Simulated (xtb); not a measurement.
**GFN2-xTB run of CH2F4Ge (SMILES [F][GeH2][C](F)(F)F)**

Aim: an optimisation with harmonic vibrations of CH2F4Ge. 

The results are computed with xtb 6.7.1.

7 further runs of the same task are left out: 7 set aside as unsound or not needed.

### 1 The system as given

CH2F4Ge has 8 atoms, charge 0, and is taken as a singlet. As SMILES, `[F][GeH2][C](F)(F)F`. Geometry: relaxed at PBE0-D4/def2-TZVP. The run starts from this shape.

Bond lengths: F1–Ge2 1.733 Å, Ge2–C3 2.007 Å, C3–F4 1.338 Å, C3–F5 1.346 Å, C3–F6 1.338 Å, Ge2–H7 1.529 Å, Ge2–H8 1.529 Å. Some angles: F1–Ge2–C3 105.0°, Ge2–C3–F4 112.3°, Ge2–C3–F5 109.9°, Ge2–C3–F6 112.3°, F4–C3–F5 107.3°, F4–C3–F6 107.5°, F5–C3–F6 107.3°, F1–Ge2–H7 107.7°, F1–Ge2–H8 107.7°, C3–Ge2–H7 110.0°.

### 2 An optimisation with harmonic vibrations at GFN2-xTB

input.xyz

```xyz
8

F     -1.251200    -1.752000     0.323500
Ge     0.279200    -0.962000     0.134000
C     -0.166300     0.973400    -0.155700
F     -0.912000     1.164400    -1.249800
F      0.965700     1.684700    -0.313500
F     -0.827700     1.502600     0.879700
H      0.948900    -1.537600    -1.114500
H      1.055300    -1.130500     1.440800
```

Run with:

```
xtb input.xyz -c 0 --gfn 2 --ohess vtight > input.out
```

The program printed:

```text
* xtb version 6.7.1
[...]
          :  # basis functions                  32          :
[...]
          :  # electrons                        38          :
[...]
          :  Hamiltonian                  GFN2-xTB          :
[...]
          :  net charge                          0          :
          :  unpaired electrons                  0          :
[...]
   *** convergence criteria satisfied after 12 iterations ***
[...]
   *** GEOMETRY OPTIMIZATION CONVERGED AFTER 8 ITERATIONS ***
[...]
   *** convergence criteria satisfied after 3 iterations ***
[...]
         ::                     SUMMARY                     ::
         :::::::::::::::::::::::::::::::::::::::::::::::::::::
         :: total energy             -24.058391164340 Eh    ::
         :: gradient norm              0.000041219661 Eh/a0 ::
         :: HOMO-LUMO gap              7.038727412992 eV    ::
         ::.................................................::
         :: SCC energy               -24.110986062464 Eh    ::
         :: -> isotropic ES            0.042306860929 Eh    ::
         :: -> anisotropic ES          0.002040495397 Eh    ::
         :: -> anisotropic XC         -0.016918756493 Eh    ::
         :: -> dispersion             -0.003923038474 Eh    ::
         :: repulsion energy           0.052594898124 Eh    ::
         :: add. restraining           0.000000000000 Eh    ::
         :: total charge              -0.000000000000 e     ::
         :::::::::::::::::::::::::::::::::::::::::::::::::::::
[...]
        19        2.0000           -0.4679830             -12.7345 (HOMO)
        20                         -0.2093147              -5.6957 (LUMO)
[...]
     #   Z          covCN         q      C6AA      α(0)
     1   9 F        0.716    -0.233    11.596     4.021
     2  32 Ge       3.488     0.247   169.398    23.506
     3   6 C        3.227     0.408    19.573     7.187
     4   9 F        0.796    -0.183    11.060     3.928
     5   9 F        0.796    -0.198    11.212     3.955
     6   9 F        0.796    -0.183    11.059     3.928
     7   1 H        0.938     0.071     2.072     2.250
     8   1 H        0.938     0.071     2.072     2.250
[...]
     #   Z sym  total        # sym  WBO       # sym  WBO       # sym  WBO
 ---------------------------------------------------------------------------
     1   9 F    1.279 --     2 Ge   1.167
     2  32 Ge   3.680 --     1 F    1.167     7 H    0.800     8 H    0.800
                             3 C    0.710
     3   6 C    3.754 --     6 F    0.966     4 F    0.966     5 F    0.956
                             2 Ge   0.710
     4   9 F    1.133 --     3 C    0.966
     5   9 F    1.111 --     3 C    0.956
     6   9 F    1.133 --     3 C    0.966
     7   1 H    0.995 --     2 Ge   0.800
     8   1 H    0.995 --     2 Ge   0.800
 ---------------------------------------------------------------------------
[...]
molecular dipole:
                 x           y           z       tot (Debye)
 q only:        1.089      -0.880       0.095
   full:        1.165      -0.706       0.064       3.465
molecular quadrupole (traceless):
[...]
 projected vibrational frequencies (cm⁻¹)
eigval :       -0.00    -0.00    -0.00     0.00     0.00     0.00
eigval :       11.33   101.05   151.99   219.74   290.82   422.39
eigval :      457.82   488.02   507.84   556.58   632.90   646.49
eigval :      721.11  1031.00  1050.30  1097.11  1955.54  2025.71
 reduced masses (amu)
   1: 25.51   2: 25.32   3: 34.48   4: 48.85   5: 24.72   6: 49.30   7: 23.69   8: 21.33
   9: 17.64  10: 23.57  11: 43.81  12: 13.90  13: 18.50  14: 14.10  15: 30.44  16:  2.74
  17:  8.73  18: 12.78  19:  2.13  20: 14.08  21: 14.03  22: 14.39  23:  1.52  24:  2.37
[...]
         ::                  THERMODYNAMIC                  ::
         :::::::::::::::::::::::::::::::::::::::::::::::::::::
         :: total free energy         -24.063539867176 Eh   ::
         ::.................................................::
         :: total energy              -24.058391164343 Eh   ::
         :: zero point energy           0.028175829651 Eh   ::
         :: G(RRHO) w/o ZPVE           -0.033324532484 Eh   ::
         :: G(RRHO) contrib.           -0.005148702833 Eh   ::
         :::::::::::::::::::::::::::::::::::::::::::::::::::::
[...]
          | TOTAL ENERGY              -24.058391164343 Eh   |
          | TOTAL ENTHALPY            -24.021529920924 Eh   |
          | TOTAL FREE ENERGY         -24.063539867176 Eh   |
          | GRADIENT NORM               0.000041237854 Eh/α |
[...]
```

Standard error:

```text
normal termination of xtb
```

It also wrote xtbopt.xyz:

```text
8
 energy: -24.058391164340 gnorm: 0.000041219661 xtb: 6.7.1
F           -1.21153324341819       -1.70158614711306        0.31382272681940
Ge           0.33959716062243       -0.95745048378850        0.13078204930298
C           -0.15490587982920        0.98273049972102       -0.15763453371955
F           -0.91496120561759        1.14730481514358       -1.24775399719430
F            0.93014769432439        1.75903187553453       -0.32396427027202
F           -0.83046615771849        1.48580915145325        0.88331833979547
H            0.91394188799011       -1.58941788914063       -1.10212153895164
H            1.02007925146172       -1.18342239986135        1.44805100291233
```

Run time: 0.6 s. Hardware: 1 thread of AMD EPYC, shared host.

### 3 Summary of results

At GFN2-xTB:

| quantity | value |
| --- | --- |
| total energy at the end | -24.05839 Eh |
| dipole moment | 3.46 D |
| HOMO energy | -12.73 eV |
| LUMO energy | -5.70 eV |
| HOMO–LUMO gap | 7.04 eV |
| dispersion energy | -10.30 kJ/mol |
| mean polarisability (D4 model) | 51.0 bohr³ |
| lowest harmonic wavenumber | 11 cm⁻¹ |
| highest harmonic wavenumber | 2026 cm⁻¹ |
| zero-point energy | 74.0 kJ/mol |

**Reading.** At the final geometry: Bond lengths: F1–Ge2 1.730 Å, Ge2–C3 2.023 Å, C3–F4 1.339 Å, C3–F5 1.344 Å, C3–F6 1.339 Å, Ge2–H7 1.500 Å, Ge2–H8 1.500 Å. Some angles: F1–Ge2–C3 102.0°, Ge2–C3–F4 111.9°, Ge2–C3–F5 112.0°, Ge2–C3–F6 111.9°, F4–C3–F5 106.6°, F4–C3–F6 107.5°, F5–C3–F6 106.6°, F1–Ge2–H7 104.4°, F1–Ge2–H8 104.4°, C3–Ge2–H7 112.4°. All 18 modes are real, though the softest (11 cm⁻¹) is within numerical noise.
